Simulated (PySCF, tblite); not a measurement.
# C₄H₃F₃GeO: infrared bands, NMR shifts, spin-spin couplings and electronic excitations in gas and solvents, part 2 of 2

tblite 0.8.0 and PySCF 2.14.0. Atoms count from 0.

**7. Ultraviolet spectrum: CAM-B3LYP/def2-SVPD**

What the job is given:

```
{"job": {"kind": "uv", "xc": "CAM-B3LYP", "basis": "def2-SVPD", "ip": true, "dynamic": true}, "charge": 0, "multiplicity": 1}
C      3.362638    -0.233207     0.104072
C      2.247714     0.245034     0.176814
Ge     0.492723     0.938017     0.263006
C     -0.687147    -0.473325    -0.559714
O     -0.312644    -1.241282    -1.395887
C     -2.146937    -0.513235    -0.064641
F     -2.920665    -1.262519    -0.822912
F     -2.171561    -0.981065     1.182909
F     -2.630289     0.733874    -0.045591
H      4.350849    -0.652832     0.033521
H      0.378812     2.204761    -0.593517
H      0.076241     1.207502     1.712890
```

Method: TDDFT CAM-B3LYP/def2-SVPD, vertical, gas phase, core orbitals frozen in the response.

Output:

```text
coarse grid: 56632 points
cycle   1  E = -2604.9101550281  dE =  9.236e-01  |g| = 1.271e+00  |ddm| = 6.842e+00
cycle   2  E = -2604.4322271015  dE =  4.779e-01  |g| = 2.115e+00  |ddm| = 3.180e+00
cycle   3  E = -2605.2081831008  dE = -7.760e-01  |g| = 2.449e-01  |ddm| = 1.946e+00
cycle   4  E = -2605.2171628626  dE = -8.980e-03  |g| = 1.006e-01  |ddm| = 3.397e-01
cycle   5  E = -2605.2188336778  dE = -1.671e-03  |g| = 2.049e-02  |ddm| = 1.344e-01
cycle   6  E = -2605.2189022241  dE = -6.855e-05  |g| = 8.863e-03  |ddm| = 3.413e-02
cycle   7  E = -2605.2189180248  dE = -1.580e-05  |g| = 3.571e-03  |ddm| = 1.870e-02
cycle   8  E = -2605.2189210147  dE = -2.990e-06  |g| = 1.153e-03  |ddm| = 6.155e-03
final grid: 120008 points
cycle   9  E = -2605.2187169244  dE =  2.145e-07  |g| = 1.619e-03  |ddm| = 4.676e-03
cycle  10  E = -2605.2187158414  dE =  1.083e-06  |g| = 2.699e-03  |ddm| = 5.094e-03
cycle  11  E = -2605.2187175141  dE = -1.673e-06  |g| = 1.815e-04  |ddm| = 3.246e-03
cycle  12  E = -2605.2187175187  dE = -4.634e-09  |g| = 3.249e-05  |ddm| = 2.240e-04
cycle  13  E = -2605.2187175192  dE = -4.898e-10  |g| = 2.048e-05  |ddm| = 1.126e-04
converged SCF energy = -2605.2187175192

Static polarisability (au): isotropic 80.045, principal 63.187 77.498 99.451

Singlet excitations
state   eV       nm        f      main configurations
  1   3.5248    351.7   0.00090   H->L 0.87, H-2->L 0.10
  2   5.9658    207.8   0.00065   H-1->L+1 0.41, H-1->L 0.19, H-2->L+3 0.12
  3   6.1688    201.0   0.00437   H-1->L 0.35, H-2->L 0.18, H-2->L+3 0.16
  4   6.1845    200.5   0.00540   H-2->L 0.22, H-1->L+1 0.19, H-1->L+3 0.13
  5   6.4177    193.2   0.00796   H-1->L 0.35, H-1->L+1 0.17, H-1->L+3 0.14
  6   6.5215    190.1   0.00070   H-2->L 0.39, H-2->L+3 0.20, H->L+3 0.12
  7   7.1392    173.7   0.05914   H->L+1 0.56, H-2->L+1 0.14, H->L+2 0.13
  8   7.4239    167.0   0.10466   H->L+2 0.69
  9   7.5735    163.7   0.03306   H->L+3 0.54, H-2->L+3 0.22
 10   7.8842    157.3   0.00203   H-1->L+2 0.79

Triplet excitations (Tamm-Dancoff, eV): 2.8650 4.9409 5.4059 5.4149
Vertical ionisation energy (delta-SCF) = 10.1107 eV
Vertical electron affinity (delta-SCF) = 0.4143 eV
```

Run time: 11 min. Hardware: 1 thread of Arm Neoverse N1, shared host; peak memory 1.1 GiB.

The orbitals next to the gap, with their largest atomic shares:

| orbital | eV | atoms |
| --- | --- | --- |
| HOMO−3 | -12.07 | Ge2 37 %, H10 22 %, H11 19 % |
| HOMO−2 | -10.22 | C1 39 %, C0 36 %, O4 11 % |
| HOMO−1 | -9.93 | C1 42 %, C0 40 %, Ge2 8 % |
| HOMO | -9.32 | O4 37 %, C3 16 %, Ge2 12 % |
| LUMO | -1.11 | C3 38 %, O4 34 %, Ge2 9 % |
| LUMO+1 | 0.53 | Ge2 26 %, C0 22 %, C1 21 % |
| LUMO+2 | 0.73 | Ge2 42 %, H10 12 %, C1 10 % |

With each of the 10 states as a Gaussian band of 0.4 eV half-width at 1/e, the curve within the window shown has maxima at 168 nm (ε 6,900) L/(mol cm). Beyond the last state computed it falls off for lack of states. The curve at chosen wavelengths:

```
 nm  ε (L/mol/cm)
151           294
162          5146
173          5459
184          1273
195           727
205           509
216           147
227            20
238             2
249             0
260             0
271             0
282             0
292             2
303             5
314            12
325            22
336            31
347            36
358            35
369            30
379            24
390            17
401            11
412             7
423             4
```

Ground-state properties from the same run:

| property | computed |
| --- | --- |
| dipole moment (D) | 2.32 |
| polarisability (Å³) | 11.86 |
| HOMO–LUMO gap (eV) | 8.20 |
| −ε(HOMO) (eV) | 9.32 |
| C6 with itself (au) | 2591 |

**8. Nuclear shieldings: wB97X-D/pcSseg-1**

Same as in step 7 but for these lines:

```diff
@@ -1,2 +1,2 @@
-{"job": {"kind": "uv", "xc": "CAM-B3LYP", "basis": "def2-SVPD", "ip": true, "dynamic": true}, "charge": 0, "multiplicity": 1}
+{"job": {"kind": "nmr", "xc": "wB97X-D", "basis": "pcSseg-1", "pop": false}, "charge": 0, "multiplicity": 1}
 C      3.362638    -0.233207     0.104072
```

With the program's defaults for keys left out, this is: GIAO wB97X-D/pcSseg-1 NMR shielding, non-relativistic, gas phase.

Output:

```text
coarse grid: 56632 points
cycle   1  E = -2605.1870482777  dE =  9.059e-01  |g| = 1.520e+00  |ddm| = 3.493e+00
cycle   2  E = -2604.8171221137  dE =  3.699e-01  |g| = 2.144e+00  |ddm| = 2.138e+00
cycle   3  E = -2605.5289767851  dE = -7.119e-01  |g| = 2.808e-01  |ddm| = 1.372e+00
cycle   4  E = -2605.5402592632  dE = -1.128e-02  |g| = 1.075e-01  |ddm| = 2.110e-01
cycle   5  E = -2605.5419496400  dE = -1.690e-03  |g| = 1.703e-02  |ddm| = 7.676e-02
cycle   6  E = -2605.5420030941  dE = -5.345e-05  |g| = 8.993e-03  |ddm| = 1.923e-02
cycle   7  E = -2605.5420196039  dE = -1.651e-05  |g| = 2.844e-03  |ddm| = 9.761e-03
cycle   8  E = -2605.5420217457  dE = -2.142e-06  |g| = 1.235e-03  |ddm| = 4.463e-03
final grid: 120008 points
cycle   9  E = -2605.5412558676  dE = -8.876e-07  |g| = 1.679e-03  |ddm| = 3.604e-03
cycle  10  E = -2605.5412551156  dE =  7.521e-07  |g| = 2.473e-03  |ddm| = 2.393e-03
cycle  11  E = -2605.5412565330  dE = -1.417e-06  |g| = 1.398e-04  |ddm| = 1.446e-03
cycle  12  E = -2605.5412565372  dE = -4.161e-09  |g| = 7.284e-05  |ddm| = 1.436e-04
cycle  13  E = -2605.5412565388  dE = -1.646e-09  |g| = 1.851e-05  |ddm| = 1.260e-04
cycle  14  E = -2605.5412565390  dE = -1.728e-10  |g| = 1.492e-05  |ddm| = 3.011e-05
converged SCF energy = -2605.5412565390

GIAO shielding tensors (ppm)
atom      isotropic    diamagn.    paramagn.     s11        s22        s33       span
  0 C       76.497     260.481    -183.983    -13.655    -11.414    254.560    268.216
  1 C      106.251     267.347    -161.097     11.525     14.421    292.806    281.280
  2 Ge    1565.100    2753.879   -1188.779   1493.692   1574.912   1626.697    133.005
  3 C      -34.831     252.724    -287.555   -138.392    -40.117     74.015    212.407
  4 O     -485.397     399.472    -884.869  -1318.258   -511.254    373.321   1691.579
  5 C       65.267     248.621    -183.354     47.528     58.529     89.744     42.216
  6 F      289.266     467.012    -177.746    217.258    299.607    350.932    133.674
  7 F      270.092     473.744    -203.653    193.414    278.739    338.122    144.709
  8 F      273.288     474.000    -200.712    189.246    278.876    351.742    162.495
  9 H       29.008      31.768      -2.760     23.725     24.003     39.295     15.570
 10 H       26.671      26.921      -0.250     19.997     22.823     37.191     17.194
 11 H       26.376      27.195      -0.819     19.613     23.151     36.365     16.752
```

Wall time 64 s (1 thread of Arm Neoverse N1, shared host); peak memory 0.99 GiB.

This run: δ C3 219.4, C5 119.3, C0 108.0, C1 78.3, H10 4.86, H9 2.37 ppm (means over like atoms).

**9. Nuclear shieldings: PBE0/pcSseg-1 in chloroform**

Same as in step 8 but for these lines:

```diff
@@ -1,2 +1,2 @@
-{"job": {"kind": "nmr", "xc": "wB97X-D", "basis": "pcSseg-1", "pop": false}, "charge": 0, "multiplicity": 1}
+{"job": {"kind": "nmr", "xc": "PBE0", "basis": "pcSseg-1", "solvent": "chloroform", "pop": true}, "charge": 0, "multiplicity": 1}
 C      3.362638    -0.233207     0.104072
```

Method: GIAO PBE0/pcSseg-1 NMR shielding, non-relativistic, IEF-PCM chloroform.

Output:

```text
coarse grid: 56632 points
cycle   1  E = -2604.5463630919  dE =  8.186e-01  |g| = 1.435e+00  |ddm| = 3.573e+00
cycle   2  E = -2603.8468883100  dE =  6.995e-01  |g| = 2.422e+00  |ddm| = 2.336e+00
cycle   3  E = -2604.8033236919  dE = -9.564e-01  |g| = 4.301e-01  |ddm| = 1.761e+00
cycle   4  E = -2604.8324897441  dE = -2.917e-02  |g| = 1.251e-01  |ddm| = 3.121e-01
cycle   5  E = -2604.8346814667  dE = -2.192e-03  |g| = 3.412e-02  |ddm| = 8.489e-02
cycle   6  E = -2604.8348503714  dE = -1.689e-04  |g| = 1.298e-02  |ddm| = 2.475e-02
cycle   7  E = -2604.8348836944  dE = -3.332e-05  |g| = 5.268e-03  |ddm| = 1.008e-02
cycle   8  E = -2604.8348894047  dE = -5.710e-06  |g| = 8.174e-04  |ddm| = 3.545e-03
final grid: 120008 points
cycle   9  E = -2604.8347139499  dE =  2.472e-07  |g| = 1.459e-03  |ddm| = 2.122e-03
cycle  10  E = -2604.8347126538  dE =  1.296e-06  |g| = 2.975e-03  |ddm| = 2.584e-03
cycle  11  E = -2604.8347143386  dE = -1.685e-06  |g| = 1.751e-04  |ddm| = 1.801e-03
cycle  12  E = -2604.8347143422  dE = -3.511e-09  |g| = 2.443e-05  |ddm| = 1.132e-04
cycle  13  E = -2604.8347143423  dE = -1.073e-10  |g| = 1.551e-05  |ddm| = 2.269e-05
converged SCF energy = -2604.8347143423

GIAO shielding tensors (ppm)
atom      isotropic    diamagn.    paramagn.     s11        s22        s33       span
  0 C       75.719     259.521    -183.802    -14.812    -12.140    254.110    268.922
  1 C      105.346     267.517    -162.172     10.773     13.642    291.622    280.849
  2 Ge    1564.383    2753.923   -1189.540   1496.348   1574.165   1622.635    126.286
  3 C      -38.230     252.585    -290.815   -144.077    -43.356     72.742    216.819
  4 O     -456.752     399.615    -856.367  -1255.744   -484.429    369.916   1625.660
  5 C       65.094     248.320    -183.226     46.738     58.817     89.728     42.990
  6 F      288.319     466.887    -178.568    217.742    298.054    349.161    131.419
  7 F      266.591     473.474    -206.883    191.429    274.432    333.911    142.483
  8 F      269.494     473.651    -204.157    186.624    274.342    347.515    160.891
  9 H       28.559      31.592      -3.034     23.188     23.467     39.020     15.833
 10 H       26.327      26.353      -0.027     19.618     22.447     36.915     17.296
 11 H       26.063      26.656      -0.593     19.263     22.828     36.098     16.836
```

Wall time 52 s (1 thread of Arm Neoverse N1, shared host); peak memory 0.96 GiB.

In short: δ C3 223.4, C5 120.1, C0 109.4, C1 79.8, H10 5.05, H9 2.69 ppm (means over like atoms).

**10. Ultraviolet spectrum: CAM-B3LYP/def2-SVPD in chloroform**

Same as in step 9 but for these lines:

```diff
@@ -1,2 +1,2 @@
-{"job": {"kind": "nmr", "xc": "PBE0", "basis": "pcSseg-1", "solvent": "chloroform", "pop": true}, "charge": 0, "multiplicity": 1}
+{"job": {"kind": "uv", "xc": "CAM-B3LYP", "basis": "def2-SVPD", "solvent": "chloroform", "nstates": 6, "ntriplets": 0}, "charge": 0, "multiplicity": 1}
 C      3.362638    -0.233207     0.104072
```

Level: TDDFT CAM-B3LYP/def2-SVPD, vertical, IEF-PCM chloroform (non-equilibrium linear response), core orbitals frozen in the response.

Output:

```text
coarse grid: 56632 points
cycle   1  E = -2604.9274980626  dE =  9.066e-01  |g| = 1.251e+00  |ddm| = 6.859e+00
cycle   2  E = -2604.5406788765  dE =  3.868e-01  |g| = 1.985e+00  |ddm| = 3.033e+00
cycle   3  E = -2605.2165782072  dE = -6.759e-01  |g| = 2.124e-01  |ddm| = 1.801e+00
cycle   4  E = -2605.2232954119  dE = -6.717e-03  |g| = 8.907e-02  |ddm| = 3.152e-01
cycle   5  E = -2605.2245884514  dE = -1.293e-03  |g| = 1.702e-02  |ddm| = 1.209e-01
cycle   6  E = -2605.2246391793  dE = -5.073e-05  |g| = 6.660e-03  |ddm| = 2.886e-02
cycle   7  E = -2605.2246475850  dE = -8.406e-06  |g| = 2.264e-03  |ddm| = 1.496e-02
final grid: 120008 points
cycle   8  E = -2605.2244431888  dE =  6.795e-07  |g| = 3.041e-03  |ddm| = 6.781e-03
cycle   9  E = -2605.2244402281  dE =  2.961e-06  |g| = 4.770e-03  |ddm| = 9.356e-03
cycle  10  E = -2605.2244452669  dE = -5.039e-06  |g| = 2.147e-04  |ddm| = 5.679e-03
cycle  11  E = -2605.2244452743  dE = -7.462e-09  |g| = 6.092e-05  |ddm| = 3.079e-04
cycle  12  E = -2605.2244452758  dE = -1.503e-09  |g| = 2.915e-05  |ddm| = 1.931e-04
cycle  13  E = -2605.2244452760  dE = -1.737e-10  |g| = 7.036e-06  |ddm| = 4.169e-05
converged SCF energy = -2605.2244452760

Static polarisability (au): isotropic 96.170, principal 77.175 94.778 116.558

Singlet excitations
state   eV       nm        f      main configurations
  1   3.5661    347.7   0.00125   H->L 0.86, H-2->L 0.11
  2   6.0020    206.6   0.00242   H-1->L+1 0.39, H-1->L 0.31
  3   6.1797    200.6   0.00862   H-1->L 0.41, H-2->L 0.15, H-2->L+3 0.14
  4   6.2124    199.6   0.00590   H-2->L 0.34, H-1->L+1 0.20, H-1->L+3 0.09
  5   6.4195    193.1   0.00808   H-1->L 0.21, H-1->L+1 0.18, H-1->L+3 0.18
  6   6.5398    189.6   0.00098   H-2->L 0.32, H-2->L+3 0.24, H->L+3 0.14
```

It took 95 s on 1 thread of Arm Neoverse N1, shared host; peak memory 1.2 GiB.

In short: HOMO -9.29 eV, LUMO -1.05 eV; lowest singlet 3.57 eV.

**11. Run by run: NMR shifts**

Shifts (ppm) of some atoms, chosen among heavy atoms and hydrogens apart, means over like atoms, with basis size and wall time:

| run | C3 | C0 | H10 | H9 | Ge2 | O4 | F6 | functions | time |
| --- | --- | --- | --- | --- | --- | --- | --- | --- | --- |
| PBE0/pcSseg-1 | 219.1 | 107.0 | 4.93 | 2.34 | -239 | 819.4 | -97.0 | 192 | 49 s |
| wB97X-D/pcSseg-1 | 219.4 | 108.0 | 4.86 | 2.37 | -235 | 818.6 | -90.4 | 192 | 64 s |
| PBE0/pcSseg-1 in chloroform | 223.4 | 109.4 | 5.05 | 2.69 | -235 | 797.7 | -95.2 | 192 | 52 s |

**12. Run by run: electronic excitations**

Excitations and ground-state properties, with basis size and wall time:

| run | lowest singlet (eV) | brightest (eV) | f | gap (eV) | α (Å³) | μ (D) | functions | time |
| --- | --- | --- | --- | --- | --- | --- | --- | --- |
| CAM-B3LYP/def2-SVPD | 3.52 | 7.42 | 0.105 | 8.20 | 11.86 | 2.32 | 234 | 11 min |
| CAM-B3LYP/def2-SVPD in chloroform | 3.57 | 6.18 | 0.009 | 8.24 | 14.25 | 2.76 | 234 | 95 s |

**13. What came out**

The summary covers parts 1 to 2.

| quantity | value |
| --- | --- |
| strongest single infrared mode (GFN2-xTB) | 2061 cm⁻¹, 334 km/mol |
| zero-point energy (GFN2-xTB) | 34.3 kcal/mol |
| point group | C1 |
| rotational constants (main isotopes) | 2.42, 0.68, 0.61 GHz |
| 13C shifts against TMS (PBE0/pcSseg-1) | 219.1, 119.2, 107.0, 78.9 ppm |
| 1H shifts against TMS (PBE0/pcSseg-1, means over atoms taken as alike) | 4.93, 2.34 ppm |
| 73Ge shifts against GeMe4 (PBE0/pcSseg-1) | -239 ppm |
| 17O shifts against H2O (PBE0/pcSseg-1) | 819.4 ppm |
| 19F shifts against CFCl3 (PBE0/pcSseg-1, means over atoms taken as alike) | -97.0 ppm |
| largest coupling of the table (B3LYP/pcSseg-1+pcJ-1) | 1J(C,F) C5–F6, -357.5 Hz |
| lowest singlet (CAM-B3LYP/def2-SVPD) | 3.52 eV (352 nm), f = 0.001 |
| brightest single state of those computed | state 8, 7.42 eV, f = 0.105 |
| lowest triplet | 2.87 eV |
| vertical ionisation energy (ΔSCF) | 10.11 eV |
| vertical electron affinity (ΔSCF) | 0.41 eV |
| range of the shift of O4 | 797.7 to 819.4 ppm |
| range of the lowest singlet | 3.52 to 3.57 eV |

Relaxing lowered the energy by 0.610 eV in 96 steps; the close pair that moved most is Ge2–H10, from 1.569 to 1.496 Å (GFN2-xTB). All 30 modes are real, so the xTB geometry is a minimum. The strongest single mode, at 2061 cm⁻¹, moves mainly H11 and H10. Unscaled tight-binding wavenumbers are off by several per cent, some by more. Its intensities can rank the bands wrongly. At PBE0/pcSseg-1: The largest span, 1679 ppm, is at O4, where the paramagnetic term is -884 ppm. Of the pairs tabulated at B3LYP/pcSseg-1+pcJ-1, C5–F6 (mean over like pairs) couples most strongly (-357.5 Hz; Fermi contact -330.5 Hz). Couplings across rotatable bonds belong to this one conformer; where others are populated, the observed values are averages. Density functionals describe couplings to fluorine poorly, F–F couplings above all, so those rows are rough. The lowest singlet, at 3.52 eV, is HOMO→LUMO 0.87, HOMO−2→LUMO 0.10 and is dark; of the 10 states computed, the strongest absorption comes from state 8 at 7.42 eV. The lowest triplet lies 0.66 eV below the lowest singlet (triplets in Tamm-Dancoff, singlets in full TDDFT). ΔSCF puts the ionisation energy at 10.11 eV, 0.79 eV above −ε(HOMO). Across the 3 runs the shift of O4 moves most, between 797.7 (PBE0/pcSseg-1 in chloroform) and 819.4 ppm (PBE0/pcSseg-1). The lowest singlet runs from 3.52 eV (CAM-B3LYP/def2-SVPD) to 3.57 eV (CAM-B3LYP/def2-SVPD in chloroform), while the orbital gap spans 8.20 to 8.24 eV. The lowest state need not be the same one in every run. The runs solved for a few states only, so the brightest column depends on that window. Spin-orbit coupling is left out, which matters for shieldings and couplings at and beside the heavy atoms.
